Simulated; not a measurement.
**HF/3-21G run of C2H4O2Si (SMILES C=C1O[SiH2]O1)**

Aim: the vertical ionisation energy of C2H4O2Si at HF/3-21G, from 2 runs. 

The calculation is run with an electronic-structure code.

56 further runs of the same task are left out: 56 set aside as unsound or not needed. Runs told in other sessions of the task aren't counted.

## 1. The structure to begin with

C2H4O2Si has 9 atoms, charge 0, and is taken as a singlet. SMILES: `C=C1O[SiH2]O1`. Geometry: relaxed at PBE0-D4/def2-TZVP.

Bond lengths: C1–C2 1.319 Å, C2–O3 1.381 Å, O3–Si4 1.676 Å, C2–O5 1.381 Å, Si4–O5 1.676 Å, C1–H6 1.079 Å, C1–H7 1.079 Å, Si4–H8 1.478 Å, Si4–H9 1.478 Å. Some angles: C1–C2–O3 128.1°, C1–C2–O5 128.1°, O3–C2–O5 103.9°, C2–O3–Si4 87.6°, O3–Si4–O5 80.9°, C2–O5–Si4 87.6°, C2–C1–H6 119.7°, C2–C1–H7 119.7°, O3–Si4–H8 115.3°, O3–Si4–H9 115.3°.

## 2. The energy at HF/3-21G

File run.yaml:

```yaml
crystal:
  periodic: [false, false, false]
  atoms:
    - {symbol: C, position_ang: [0.527300, 1.358500, -1.129600]}
    - {symbol: C, position_ang: [0.157300, 0.383100, -0.322900]}
    - {symbol: O, position_ang: [-0.585200, 0.473600, 0.838200]}
    - {symbol: Si, position_ang: [-0.440000, -1.190500, 0.978300]}
    - {symbol: O, position_ang: [0.421700, -0.967300, -0.442100]}
    - {symbol: H, position_ang: [0.243100, 2.374800, -0.904500]}
    - {symbol: H, position_ang: [1.111300, 1.132600, -2.008400]}
    - {symbol: H, position_ang: [-1.701100, -1.949600, 0.840800]}
    - {symbol: H, position_ang: [0.354100, -1.661500, 2.132900]}
basis:
  gaussian:
    orbitals: 3-21G.json
hamiltonian:
  xc: hf
accuracy: high
output:
  orbitals: {seedname: orbitals}
```

The basis set 3-21G is read from a file made from the Basis Set Exchange's data (not shown).

Launch:

```
$ dft run run.yaml --threads 1 --pin off --max-ram 3480MiB --events-out events.jsonl --progress --plain --runs-dir runs
```

The program printed:

```text
Warning: RAYON_NUM_THREADS=1 ignored (pool sized by the plan → 1); use --threads N
Functional definition: HF
  name "HF"
  exchange = exact_x
  correlation = 0
1351 factors; integrals over basis functions are off by at most 7.7e-9 eV
mean field evaluation 1: about -13980.8736 eV, gradient 3.8e1 eV
mean field evaluation 2: about -13981.3194 eV, gradient 3.8e1 eV
mean field evaluation 4: about -13984.5628 eV, gradient 2.6e0 eV
mean field evaluation 8: about -13984.6098 eV, gradient 3.1e-1 eV
mean field evaluation 16: about -13984.6103 eV, gradient 2.4e-8 eV
mean field -13984.61032541 eV, -513.9249503494 hartree, gradient 3.4e-8 eV, S^2 0.000000; 0 other end points of the search recorded, 0 dependent functions left out
reference -13984.61032541 eV, -513.9249503494 hartree; 23, 23 occupied and 34, 34 virtual orbitals, 1351 factors
Total energy: -13984.61032541 eV, -513.9249503494 hartree
```


## 3. The doublet cation, same level

File job.yaml:

```yaml
basis:
  gaussian:
    orbitals: 3-21G.json
crystal:
  periodic: [false, false, false]
  atoms:
    - {symbol: C, position_ang: [0.527300, 1.358500, -1.129600]}
    - {symbol: C, position_ang: [0.157300, 0.383100, -0.322900]}
    - {symbol: O, position_ang: [-0.585200, 0.473600, 0.838200]}
    - {symbol: Si, position_ang: [-0.440000, -1.190500, 0.978300]}
    - {symbol: O, position_ang: [0.421700, -0.967300, -0.442100]}
    - {symbol: H, position_ang: [0.243100, 2.374800, -0.904500]}
    - {symbol: H, position_ang: [1.111300, 1.132600, -2.008400]}
    - {symbol: H, position_ang: [-1.701100, -1.949600, 0.840800]}
    - {symbol: H, position_ang: [0.354100, -1.661500, 2.132900]}
total_charge: 1
magnetization:
  spin_polarized: true
  initial_magnetization: 1
hamiltonian:
  xc: hf
accuracy: high
output: {orbitals: {seedname: orbitals}}
```

The basis set 3-21G is read from a file made from the Basis Set Exchange's data (not shown).

Launch:

```
$ dft run job.yaml --threads 1 --pin off --max-ram 3480MiB --events-out events.jsonl --progress --plain --runs-dir runs
```

The program printed:

```text
Warning: RAYON_NUM_THREADS=1 ignored (pool sized by the plan → 1); use --threads N
[... 4 set-up lines as earlier in the session ...]
1347 factors; integrals over basis functions are off by at most 7.7e-9 eV
mean field evaluation 1: about -13971.1993 eV, gradient 3.4e1 eV
mean field evaluation 2: about -13971.6450 eV, gradient 3.4e1 eV
mean field evaluation 4: about -13976.4936 eV, gradient 2.7e0 eV
mean field evaluation 8: about -13976.6196 eV, gradient 5.9e-1 eV
mean field evaluation 16: about -13976.6299 eV, gradient 1.5e-5 eV
mean field -13976.62987279 eV, -513.6316741251 hartree, gradient 3.8e-8 eV, S^2 0.758569; 0 other end points of the search recorded, 0 dependent functions left out
reference -13976.62987279 eV, -513.6316741251 hartree; 23, 22 occupied and 34, 35 virtual orbitals, 1347 factors
Total energy: -13976.62987279 eV, -513.6316741251 hartree
```


## 4. What came out

At HF/3-21G:

| quantity | value |
| --- | --- |
| singlet C2H4O2Si: total energy | -513.92495 Eh |
| singlet C2H4O2Si: HOMO energy | -9.20 eV |
| singlet C2H4O2Si: LUMO energy | 3.06 eV |
| singlet C2H4O2Si: HOMO–LUMO gap | 12.26 eV |
| doublet cation: total energy | -513.63167 Eh |
| doublet cation: HOMO energy (highest over α and β) | -17.78 eV |
| doublet cation: LUMO energy (lowest over α and β) | -6.88 eV |
| doublet cation: ⟨S²⟩ | 0.759 |
| vertical ionisation energy (to the doublet cation) | 7.980 eV |

In words: The vertical ionisation energy comes to 7.98 eV (770 kJ/mol). −ε(HOMO) before ionisation, 9.20 eV, is 1.22 eV above this ionisation energy.

Of two timed runs behind this (inputs of 9 atoms), the shorter needed 0.75 s of wall time and the longer 1.1 s, on one thread of Arm Neoverse V2. The hosts were shared, and the program was a development build.
